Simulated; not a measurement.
# WSe2: the cell at several levels of theory, part 3 of 3

The system is a WSe2 bilayer, stacking AA', a generated structure that needn't be the ground state.

Plane waves. Earlier steps stand in the parts before.

### Step 4. Relaxing with PBE-D4

Input file input.yaml:

```yaml
crystal:
  lattice:
    - [3.2825278395, 0.0, 0.0]
    - [-1.6412639197, 2.8427524976, 0.0]
    - [0.0, 0.0, 44.8155508752]
  atoms:
    - { symbol: W, position: [0.3333333333, 0.6666666667, 0.2409788084] }
    - { symbol: Se, position: [0.6666666667, 0.3333333333, 0.2785592125] }
    - { symbol: Se, position: [0.6666666667, 0.3333333333, 0.2033829538] }
    - { symbol: W, position: [0.6666666667, 0.3333333333, 0.3838043183] }
    - { symbol: Se, position: [0.3333333333, 0.6666666667, 0.4214001728] }
    - { symbol: Se, position: [0.3333333333, 0.6666666667, 0.3462239142] }
  periodic: [true, true, false]
kpoints:
  mp_grid: { grid: [12, 12, 1] }
hamiltonian:
  xc: pbe
  dispersion: d4
scf:
  occupations: { method: fermi_dirac, width: 0.02 }
relax:
  f_tol: 0.005
  cell: {}
```

Log:

```text
Engine: dft, x86_64-unknown-linux-gnu
Pseudopotentials: kind: paw
Pseudopotential: W, paw, valence charge 14, recommended cutoff 420 eV (normal), W.paw
Pseudopotential: Se, paw, valence charge 16, recommended cutoff 420 eV (normal), Se.paw
Functional definition: PBE
  parameter kappa = 0.804
  parameter beta = 0.06672455060314922
  exchange = pbe_x(kappa = kappa, mu = beta*pi^2/3)
  correlation = pbe_c(beta = beta)
Crystal: 6 atoms, lattice volume = 418.192 Å³
Basis set: ecut = 420 eV, 8321 PW (Γ), exchange–correlation on 48×48×600 points (8 copies of the dense FFT grid, shifted against one another)
Bands: 56, of which v1, the nominal top of the filled ones, is band 46 counted from 1 (45 counted from 0)
Symmetry: 12 space group operations
Space group: P-3m1 (ITA 164), of the structure as read, at distance tolerance 7.5e-5 Å
k-points: 19 of 144
Non-local potential: W, projectors of the file, l = 0: 3, l = 1: 2, l = 2: 2, l = 3: 1
Non-local potential: Se, projectors of the file, l = 0: 2, l = 1: 2, l = 2: 3, l = 3: 1
PAW form: soft (Blöchl's): semilocal exchange-correlation on the pseudo side does not see the compensation charge
PAW one-centre angular grid: W, 590 points (default); XC on 64 Gauss nodes
PAW one-centre angular grid: Se, 590 points (default); XC on 64 Gauss nodes
Initial density: superposition of atomic densities (neutral atoms: chi_scale 0, normalization atom), corrected by the library's trained network
Initial wavefunctions: pseudopotential atomic-orbital guess
Functional: x = pbe(κ = 0.804, μ = 0.2195149727645171), c = pbe(β = 0.06672455060314922)
SCF iter   1: F=—  HF=-42651.837700 eV  |F-HF|=—  |Δ(HF+E_count)|=         —  Δρ=2.54e-3  dr2=5.44e-2  ethr=1.77e-3  ⟨swp⟩=16.4  Hψ=6254  notcnv=0
preconditioner: auto → Resta (q_TF=auto, 2.120 Å⁻¹)  ε∞=2.5  [insulator: Δε(μ)=1.259 eV  Ē_g=8.858 eV  σ=0.020 eV  W_gap=1.00  n_scr=30 (ndim 8)  ℏωp=10.9 eV  f_vac=0.704  D(μ)=0.00/eV (n_scr^D=0)  ε∞_Penn≈2.5  vacuum switching on, ρ_ref=5.7e-3 e/Å³]
SCF iter   2: F=—  HF=-42651.852604 eV  |F-HF|=—  |Δ(HF+E_count)|=   1.49e-2  Δρ=1.88e-3  dr2=1.04e-1  ethr=5.92e-5  ⟨swp⟩=4.7  Hψ=2894  notcnv=0  defer=38
SCF iter   3: F=—  HF=-42651.845516 eV  |F-HF|=—  |Δ(HF+E_count)|=   7.09e-3  Δρ=1.07e-3  dr2=2.89e-3  ethr=5.92e-5  ⟨swp⟩=3.7  Hψ=1779  notcnv=0  defer=38
SCF iter   4: F=—  HF=-42651.848195 eV  |F-HF|=—  |Δ(HF+E_count)|=   2.68e-3  Δρ=1.41e-4  dr2=4.30e-5  ethr=3.14e-6  ⟨swp⟩=3.6  Hψ=1909  notcnv=0  defer=38
SCF iter   5: F=—  HF=-42651.848216 eV  |F-HF|=—  |Δ(HF+E_count)|=   2.05e-5  Δρ=3.24e-5  dr2=3.94e-6  ethr=4.68e-8  ⟨swp⟩=4.3  Hψ=2601  notcnv=0  defer=38
SCF iter   6: F=—  HF=-42651.848219 eV  |F-HF|=—  |Δ(HF+E_count)|=   2.94e-6  Δρ=1.03e-5  dr2=1.78e-6  ethr=4.28e-9  ⟨swp⟩=3.5  Hψ=2244  notcnv=0  defer=38
SCF iter   7: F=—  HF=-42651.848219 eV  |F-HF|=—  |Δ(HF+E_count)|=   5.14e-8  Δρ=8.36e-6  dr2=7.52e-7  ethr=1.94e-9  ⟨swp⟩=3.1  Hψ=1611  notcnv=0  defer=38
SCF iter   8: F=-42651.848219 eV  HF=-42651.848219 eV  |F-HF|=4.09e-8  |Δ(HF+E_count)|=   3.16e-9  Δρ=2.07e-6  dr2=3.12e-8  ethr=1.09e-10  ⟨swp⟩=5.8  Hψ=5354  notcnv=0
SCF 1 converged in 8 iterations: F = -42651.848219 eV  dr2 = 3.12e-8
relax step   1: F+E_penalty+E_count = -42651.84821871 eV  Δ(F+E_penalty+E_count) = +0.000e0 eV  max|allowed force component| = 8.442e-3 eV/Å  Δτ_max = 0.0000 Å  P = -0.229 N/m  Ω = 418.192 Å³  fix = [c, alpha, beta]  reactions: c +0.000 N/m  (8 SCF iters, dr2 threshold 1.00e-7 eV, accepted)
Crystal: 6 atoms, lattice volume = 417.076 Å³
Initial density: handed on by an earlier stage of this run
Initial wavefunctions: those handed on with the density
iter 1 solved again at ethr=1.10e-5 eV; its pass at ethr=3.10e-3 eV (dr2=1.01e-2 eV) is discarded
SCF iter   1: F=—  HF=-42651.848448 eV  |F-HF|=—  |Δ(HF+E_count)|=         —  Δρ=1.59e-3  dr2=9.61e-3  ethr=1.10e-5  ⟨swp⟩=3.3  Hψ=5714  notcnv=0
preconditioner: auto → Resta (q_TF=auto, 2.121 Å⁻¹)  ε∞=2.5  [insulator: Δε(μ)=1.333 eV  Ē_g=8.871 eV  σ=0.020 eV  W_gap=1.00  n_scr=30 (ndim 8)  ℏωp=10.9 eV  f_vac=0.702  D(μ)=0.00/eV (n_scr^D=0)  ε∞_Penn≈2.5  vacuum switching on, ρ_ref=5.7e-3 e/Å³]
SCF iter   2: F=—  HF=-42651.848617 eV  |F-HF|=—  |Δ(HF+E_count)|=   1.69e-4  Δρ=7.86e-4  dr2=1.11e-2  ethr=1.04e-5  ⟨swp⟩=3.4  Hψ=1885  notcnv=0
SCF iter   3: F=—  HF=-42651.848085 eV  |F-HF|=—  |Δ(HF+E_count)|=   5.31e-4  Δρ=6.84e-4  dr2=3.75e-3  ethr=1.04e-5  ⟨swp⟩=3.3  Hψ=1884  notcnv=0
SCF iter   4: F=—  HF=-42651.848006 eV  |F-HF|=—  |Δ(HF+E_count)|=   7.97e-5  Δρ=3.02e-4  dr2=6.05e-4  ethr=4.08e-6  ⟨swp⟩=2.0  Hψ=1500  notcnv=0
SCF iter   5: F=—  HF=-42651.847548 eV  |F-HF|=—  |Δ(HF+E_count)|=   4.58e-4  Δρ=9.36e-5  dr2=7.02e-5  ethr=6.58e-7  ⟨swp⟩=2.1  Hψ=1564  notcnv=0
SCF iter   6: F=—  HF=-42651.847533 eV  |F-HF|=—  |Δ(HF+E_count)|=   1.50e-5  Δρ=1.62e-5  dr2=3.41e-6  ethr=7.63e-8  ⟨swp⟩=2.3  Hψ=1658  notcnv=0
SCF iter   7: F=—  HF=-42651.847822 eV  |F-HF|=—  |Δ(HF+E_count)|=   2.89e-4  Δρ=5.89e-6  dr2=3.70e-7  ethr=3.70e-9  ⟨swp⟩=3.1  Hψ=2036  notcnv=0
SCF iter   8: F=-42651.847822 eV  HF=-42651.847822 eV  |F-HF|=2.30e-8  |Δ(HF+E_count)|=   8.21e-8  Δρ=1.54e-6  dr2=1.48e-8  ethr=3.64e-11  ⟨swp⟩=5.9  Hψ=6129  notcnv=0
SCF 2 converged in 8 iterations: F = -42651.847822 eV  dr2 = 1.48e-8
relax step   2: F+E_penalty+E_count = -42651.84782231 eV  Δ(F+E_penalty+E_count) = +3.964e-4 eV  max|allowed force component| = 2.153e-2 eV/Å  Δτ_max = 0.0329 Å  P = +0.180 N/m  Ω = 417.076 Å³  energy of the carried Pulay correction = +5.870e-5 eV  fix = [c, alpha, beta]  (8 SCF iters, dr2 threshold 3.35e-8 eV, rejected (line search))
Crystal: 6 atoms, lattice volume = 417.214 Å³
iter 1 solved again at ethr=6.55e-6 eV; its pass at ethr=3.10e-3 eV (dr2=6.03e-3 eV) is discarded
SCF iter   1: F=—  HF=-42651.848641 eV  |F-HF|=—  |Δ(HF+E_count)|=         —  Δρ=1.23e-3  dr2=5.69e-3  ethr=6.55e-6  ⟨swp⟩=3.5  Hψ=5670  notcnv=0
preconditioner: auto → Resta (q_TF=auto, 2.121 Å⁻¹)  ε∞=2.5  [insulator: Δε(μ)=1.299 eV  Ē_g=8.872 eV  σ=0.020 eV  W_gap=1.00  n_scr=30 (ndim 8)  ℏωp=10.9 eV  f_vac=0.704  D(μ)=0.00/eV (n_scr^D=0)  ε∞_Penn≈2.5  vacuum switching on, ρ_ref=5.7e-3 e/Å³]
SCF iter   2: F=—  HF=-42651.848810 eV  |F-HF|=—  |Δ(HF+E_count)|=   1.69e-4  Δρ=6.05e-4  dr2=6.71e-3  ethr=6.18e-6  ⟨swp⟩=3.1  Hψ=1834  notcnv=0
SCF iter   3: F=—  HF=-42651.848544 eV  |F-HF|=—  |Δ(HF+E_count)|=   2.66e-4  Δρ=5.29e-4  dr2=2.24e-3  ethr=6.18e-6  ⟨swp⟩=3.1  Hψ=1876  notcnv=0
SCF iter   4: F=—  HF=-42651.848131 eV  |F-HF|=—  |Δ(HF+E_count)|=   4.13e-4  Δρ=2.31e-4  dr2=3.51e-4  ethr=2.43e-6  ⟨swp⟩=2.1  Hψ=1512  notcnv=0
SCF iter   5: F=—  HF=-42651.848238 eV  |F-HF|=—  |Δ(HF+E_count)|=   1.07e-4  Δρ=7.34e-5  dr2=5.90e-5  ethr=3.81e-7  ⟨swp⟩=2.0  Hψ=1487  notcnv=0
SCF iter   6: F=—  HF=-42651.848113 eV  |F-HF|=—  |Δ(HF+E_count)|=   1.25e-4  Δρ=1.33e-5  dr2=3.23e-6  ethr=6.41e-8  ⟨swp⟩=2.5  Hψ=1649  notcnv=0
SCF iter   7: F=—  HF=-42651.848398 eV  |F-HF|=—  |Δ(HF+E_count)|=   2.85e-4  Δρ=3.78e-6  dr2=8.39e-8  ethr=3.51e-9  ⟨swp⟩=3.1  Hψ=1792  notcnv=0
SCF iter   8: F=—  HF=-42651.848398 eV  |F-HF|=—  |Δ(HF+E_count)|=   8.60e-8  Δρ=1.02e-6  dr2=8.25e-9  ethr=9.11e-11  ⟨swp⟩=3.7  Hψ=2253  notcnv=0
SCF iter   9: F=—  HF=-42651.848398 eV  |F-HF|=—  |Δ(HF+E_count)|=   1.69e-8  Δρ=3.88e-7  dr2=1.16e-9  ethr=8.97e-12  ⟨swp⟩=3.2  Hψ=2280  notcnv=0
SCF iter  10: F=—  HF=-42651.848398 eV  |F-HF|=—  |Δ(HF+E_count)|=   1.57e-9  Δρ=1.43e-7  dr2=2.61e-10  ethr=1.26e-12  ⟨swp⟩=3.3  Hψ=2298  notcnv=0
SCF iter  11: F=-42651.848398 eV  HF=-42651.848398 eV  |F-HF|=1.46e-11  |Δ(HF+E_count)|=  4.95e-10  Δρ=2.81e-8  dr2=1.35e-11  ethr=1.00e-12  ⟨swp⟩=10.1  Hψ=9040  notcnv=0
SCF 3 converged in 11 iterations: F = -42651.848398 eV  dr2 = 1.35e-11
relax step   3: F+E_penalty+E_count = -42651.84839806 eV  Δ(F+E_penalty+E_count) = -1.794e-4 eV  max|allowed force component| = 8.508e-3 eV/Å  Δτ_max = 0.0087 Å  P = +0.106 N/m  Ω = 417.214 Å³  energy of the carried Pulay correction = +5.147e-5 eV  fix = [c, alpha, beta]  reactions: c +0.000 N/m  (11 SCF iters, accepted)
[... 11 lines left out ...]
relax step   4: F+E_penalty+E_count = -42651.84811297 eV  Δ(F+E_penalty+E_count) = +2.851e-4 eV  max|allowed force component| = 5.227e-2 eV/Å  Δτ_max = 0.0051 Å  P = +0.240 N/m  Ω = 417.524 Å³  energy of the carried Pulay correction = +3.515e-5 eV  fix = [c, alpha, beta]  (7 SCF iters, dr2 threshold 7.24e-9 eV, rejected (line search))
[... 13 lines left out ...]
relax step   5: F+E_penalty+E_count = -42651.84842185 eV  Δ(F+E_penalty+E_count) = -2.378e-5 eV  max|allowed force component| = 2.057e-4 eV/Å  Δτ_max = 0.0025 Å  P = +0.001 N/m  Ω = 417.570 Å³  energy of the carried Pulay correction = +3.272e-5 eV  fix = [c, alpha, beta]  reactions: c +0.000 N/m  (9 SCF iters, accepted)
Initial wavefunctions: pseudopotential atomic-orbital guess (no wavefunctions were taken with the density)
iter 1 solved again at ethr=3.90e-7 eV; its pass at ethr=3.10e-3 eV (dr2=3.58e-4 eV) is discarded
SCF iter   1: F=—  HF=-42651.848238 eV  |F-HF|=—  |Δ(HF+E_count)|=         —  Δρ=1.58e-6  dr2=5.64e-9  ethr=3.90e-7  ⟨swp⟩=7.8  Hψ=11193  notcnv=0
eigensolver tolerance schedule: the retry pair's looser diagonalisation over-reported the residual by 63564.19 of it (diagonalisation noise at an unbounded share of the residual, at the tolerance the schedule requests for it); recorded, not acted on — ethr = c·dr2/N_el stays at c = 1.0e-1
preconditioner: auto → Resta (q_TF=auto, 2.120 Å⁻¹)  ε∞=2.5  [insulator: Δε(μ)=1.299 eV  Ē_g=8.869 eV  σ=0.020 eV  W_gap=1.00  n_scr=30 (ndim 8)  ℏωp=10.9 eV  f_vac=0.704  D(μ)=0.00/eV (n_scr^D=0)  ε∞_Penn≈2.5  vacuum switching on, ρ_ref=5.7e-3 e/Å³]
SCF iter   2: F=—  HF=-42651.848392 eV  |F-HF|=—  |Δ(HF+E_count)|=   1.55e-4  Δρ=1.18e-6  dr2=9.68e-9  ethr=6.13e-12  ⟨swp⟩=7.6  Hψ=4647  notcnv=0
SCF iter   3: F=—  HF=-42651.848392 eV  |F-HF|=—  |Δ(HF+E_count)|=   2.18e-9  Δρ=5.91e-7  dr2=7.89e-10  ethr=6.13e-12  ⟨swp⟩=3.3  Hψ=1995  notcnv=0
SCF iter   4: F=—  HF=-42651.848392 eV  |F-HF|=—  |Δ(HF+E_count)|=  1.82e-10  Δρ=3.72e-7  dr2=2.88e-10  ethr=1.00e-12  ⟨swp⟩=2.7  Hψ=1914  notcnv=0
SCF iter   5: F=—  HF=-42651.848392 eV  |F-HF|=—  |Δ(HF+E_count)|=  4.37e-11  Δρ=3.63e-8  dr2=2.48e-11  ethr=1.00e-12  ⟨swp⟩=2.7  Hψ=1679  notcnv=0
SCF iter   6: F=—  HF=-42651.848392 eV  |F-HF|=—  |Δ(HF+E_count)|=  5.09e-11  Δρ=3.66e-8  dr2=5.58e-11  ethr=1.00e-12  ⟨swp⟩=13.6  Hψ=7075  notcnv=0
SCF iter   7: F=-42651.848392 eV  HF=-42651.848392 eV  |F-HF|=6.55e-11  |Δ(HF+E_count)|=  4.22e-10  Δρ=1.56e-8  dr2=6.34e-13  ethr=1.00e-12  ⟨swp⟩=7.9  Hψ=5695  notcnv=0
SCF 6 converged in 7 iterations: F = -42651.848392 eV  dr2 = 6.34e-13
relax step   6: F+E_penalty+E_count = -42651.84839247 eV  Δ(F+E_penalty+E_count) = +2.937e-5 eV  max|allowed force component| = 1.997e-4 eV/Å  Δτ_max = 0.0000 Å  P = +0.002 N/m  Ω = 417.570 Å³  fix = [c, alpha, beta]  reactions: c +0.000 N/m  stress off target by 1.58e-3 N/m on what of the cell is left free  SCF on the basis re-selected at this cell (its energy is not comparable with the rows above)  (7 SCF iters)
basis re-selected at this cell: Δ(F+E_penalty+E_count) = +2.937e-5 eV, ΔP = +0.000 N/m vs the last step (what re-selecting the basis moved, of the pressure what is left beyond the Pulay correction that the steps carried, after the strain that the cell walked since its last selection, with what the two solves' SCF thresholds leave and, on support functions, any second-order correction that the steps lacked; it is no measure of the basis error at this ecutwfc). This SCF's stress stands 1.58e-3 N/m from its target on what of the cell is left free (relax.cell.stress_2d_tol is 5.00e-2 N/m) and its largest allowed force component is 2.00e-4 eV/Å (relax.f_tol is 5.00e-3 eV/Å): within both
SCF converged after 7 iterations
Free energy (F): -42651.848392 eV
Harris-Foulkes:  -42651.848392 eV  (|F-HF|=6.55e-11)
Internal energy: -42651.848392 eV  (E = F + TS)
E sigma→0 (E₀):  -42651.848392 eV
Fermi energy:    -4.303354 eV
--- Per-component energies (eV) ---
  E_band       = -3312.127365
  E_kinetic    = 1379.005822
  E_local      = -597276.369378  (includes V_loc(G=0)·N_el)
  E_nonlocal   = -2379.787564
  E_hartree    = 297607.182258
  E_xc         = -952.969947
  E_vxc        = -873.425591  (∫ρ·V_xc dr)
  E_paw        = -24771.113323  (= ΣΔE_a)
  E_vpaw       = 624.087320  (= ΣTr[D̂ρ^β])
  E_aug_tail   = -0.002506  (compensation charges beyond the density's cutoff)
  E_ewald      = 283744.822496
  E_disp       = -2.616249  (pairwise vdW)
  E_smearing   = -0.000000  (= −TS)
  E_closure    = -0.000000  (closes the sum)
  Σ components = -42651.848392   (vs F -42651.848392, Δ=0.00e0)
--- Forces (eV/Å), atoms counted from 1 ---
  atom   1  W     -0.00000000     0.00000000    -0.00013671
  atom   2  Se    -0.00000000    -0.00000000     0.00009465
  atom   3  Se     0.00000000     0.00000000     0.00019971
  atom   4  W      0.00000000    -0.00000000     0.00013671
  atom   5  Se    -0.00000000     0.00000000    -0.00019971
  atom   6  Se     0.00000000     0.00000000    -0.00009465
  max |Σ_I F_I| component: 4.63e-18 eV/Å
--- 2D stress c σ (N/m, compression-positive) ---
        0.001576       0.000000      -0.000000
        0.000000       0.001576       0.000000
       -0.000000       0.000000       0.000000
  P = ½ c Tr σ = 0.0016 N/m
--- Band table (eV; the first three rows and the last of 19) ---
  k-point 0: bands = ["-79.0076", "-79.0076", "-52.6118", "-52.6118", "-52.6117", "-52.6117", "-52.5946", "-52.5946", "-52.5946", "-52.5946", "-52.5846", "-52.5846", "-52.5842", "-52.5842", "-52.5731", "-52.5728", "-52.5620", "-52.5620", "-52.5620", "-52.5620", "-52.5486", "-52.5486", "-43.2996", "-43.2996", "-43.1569", "-43.1569", "-43.1569", "-43.1569", "-19.9928", "-19.8336", "-18.7871", "-18.5444", "-11.6835", "-11.0562", "-7.9426", "-7.3603", "-7.3603", "-7.3495", "-7.3495", "-6.7114", "-6.2380", "-6.2380", "-6.2045", "-6.2045", "-5.6656", "-4.9358", "-2.1007", "-2.1007", "-2.0509", "-2.0509", "-1.9576 (-1.9576°)", "-1.9576 (-1.9576°)", "-1.8520 (-1.8520°)", "-1.8520 (-1.8520°)", "-0.6647", "-0.5614"]
  k-point 1: bands = ["-79.0069", "-79.0069", "-52.6118", "-52.6117", "-52.6115", "-52.6114", "-52.5946", "-52.5946", "-52.5943", "-52.5943", "-52.5847", "-52.5846", "-52.5843", "-52.5842", "-52.5730", "-52.5727", "-52.5621", "-52.5621", "-52.5621", "-52.5621", "-52.5484", "-52.5484", "-43.2962", "-43.2962", "-43.1733", "-43.1733", "-43.1607", "-43.1607", "-19.8870", "-19.7281", "-18.7292", "-18.4928", "-11.5487", "-10.9215", "-8.0684", "-7.6839", "-7.6655", "-7.2598", "-7.2445", "-7.0769", "-6.4205", "-6.3831", "-6.2652", "-6.1158", "-5.6610", "-5.0593", "-2.3576", "-2.3147", "-2.2944", "-2.2331", "-2.1409", "-1.9917", "-1.8951", "-1.8450 (-1.8450°)", "-0.3775", "-0.3471"]
  k-point 2: bands = ["-79.0049", "-79.0049", "-52.6118", "-52.6117", "-52.6106", "-52.6106", "-52.5946", "-52.5946", "-52.5935", "-52.5935", "-52.5850", "-52.5848", "-52.5847", "-52.5843", "-52.5726", "-52.5723", "-52.5625", "-52.5625", "-52.5622", "-52.5622", "-52.5480", "-52.5480", "-43.2871", "-43.2871", "-43.2178", "-43.2177", "-43.1711", "-43.1711", "-19.5831", "-19.4260", "-18.5630", "-18.3456", "-11.1733", "-10.5515", "-8.4739", "-8.4331", "-8.3946", "-7.7433", "-6.9872", "-6.9548", "-6.8415", "-6.8003", "-6.5324", "-6.2172", "-5.7500", "-5.4835", "-3.0453", "-2.7635", "-2.5250", "-2.4458", "-2.2840", "-2.2443", "-1.5325", "-1.4205 (-1.4205°)", "0.0593", "0.0748"]
  k-point 18: bands = ["-78.9955", "-78.9955", "-52.6096", "-52.6096", "-52.6089", "-52.6088", "-52.5924", "-52.5924", "-52.5917", "-52.5917", "-52.5863", "-52.5857", "-52.5854", "-52.5854", "-52.5705", "-52.5705", "-52.5636", "-52.5636", "-52.5632", "-52.5632", "-52.5461", "-52.5461", "-43.3369", "-43.3369", "-43.3106", "-43.3106", "-43.2432", "-43.2432", "-17.5714", "-17.5714", "-17.4809", "-17.4809", "-10.5576", "-10.4348", "-10.3950", "-10.3950", "-9.5494", "-9.3875", "-8.9354", "-8.9354", "-8.3775", "-8.3775", "-7.4385", "-7.4385", "-5.1461", "-5.0000", "-3.3658", "-3.3658", "-2.6509", "-1.9892", "-1.5847", "-1.5847", "-0.1669", "-0.1669", "0.9905", "0.9905"]
  ° read free of the cell's end (the report's vacuum.weakly_bound_levels)
--- Relaxed structure (5 steps of the walk, 3 accepted, 1 SCFs on fresh bases) ---
  F+E_penalty+E_count = -42651.84839247 eV   max|allowed force component| = 1.997e-4 eV/Å   (the final SCF, on the basis selected at the relaxed cell)
  cell:  # Å, volume = 417.5699 Å³
    - [3.2800834002806165, -2.884603355535031e-11, 1.3180820447584214e-128]
    - [-1.640041700115327, 2.8406355511890786, -2.6194893208524755e-128]
    - [1.79954522314257e-127, -3.0906162436753184e-127, 44.8155508752]
  atoms:
    - { symbol: W, position: [0.3333333333333333, 0.6666666666666665, 0.24077978054180812] }
    - { symbol: Se, position: [0.6666666666666666, 0.33333333333333326, 0.27838043386815803] }
    - { symbol: Se, position: [0.6666666666666666, 0.33333333333333326, 0.20317110473171338] }
    - { symbol: W, position: [0.6666666666666666, 0.33333333333333326, 0.3840033461248586] }
    - { symbol: Se, position: [0.3333333333333333, 0.6666666666666665, 0.42161202193495334] }
    - { symbol: Se, position: [0.3333333333333333, 0.6666666666666665, 0.34640269279850866] }
```

Wall time 37 s (1 × NVIDIA H100 80GB HBM3 with 2 threads of AMD EPYC 7R13 (Zen 3), shared host); peak host memory 1.4 GiB.

The path of the relaxation:

```csv
step,energy change (meV/atom),largest force (eV/Å),area (Å²/atom)
1,0.0,0.0084,1.555
2*,0.1,0.0215,1.551
3,0.0,0.0085,1.552
4*,0.0,0.0523,1.553
5,0.0,0.0002,1.553
6,0.0,0.0002,1.553
```

A star marks a trial step that the optimiser took back.

The table lists every geometry solved, with passes on a fresh basis, whose energies don't compare exactly with the rows above.

```
                       before  after    change
                a (Å)   3.283  3.280   -0.07 %
       area (Å²/atom)   1.555  1.553   -0.15 %
shortest distance (Å)   2.535  2.535   -0.02 %
        thickness (Å)   9.771  9.790  +0.019 Å
```

### Step 5. Results

This closing draws on all 3 parts.

```
       level  a (Å)  area (Å²/atom)  SCF geometries
  PBE-D3(BJ)  3.283           1.555               9
r2SCAN+rVV10  3.299           1.571               6
      PBE-D4  3.280           1.553               6
```

What this shows: From the start to the first minimum the area moved by -25.7 %. PBE-D4 gives the smallest cell and r2SCAN+rVV10 the largest; they differ by 1.2 % in area, a mean of 0.6 % in length.
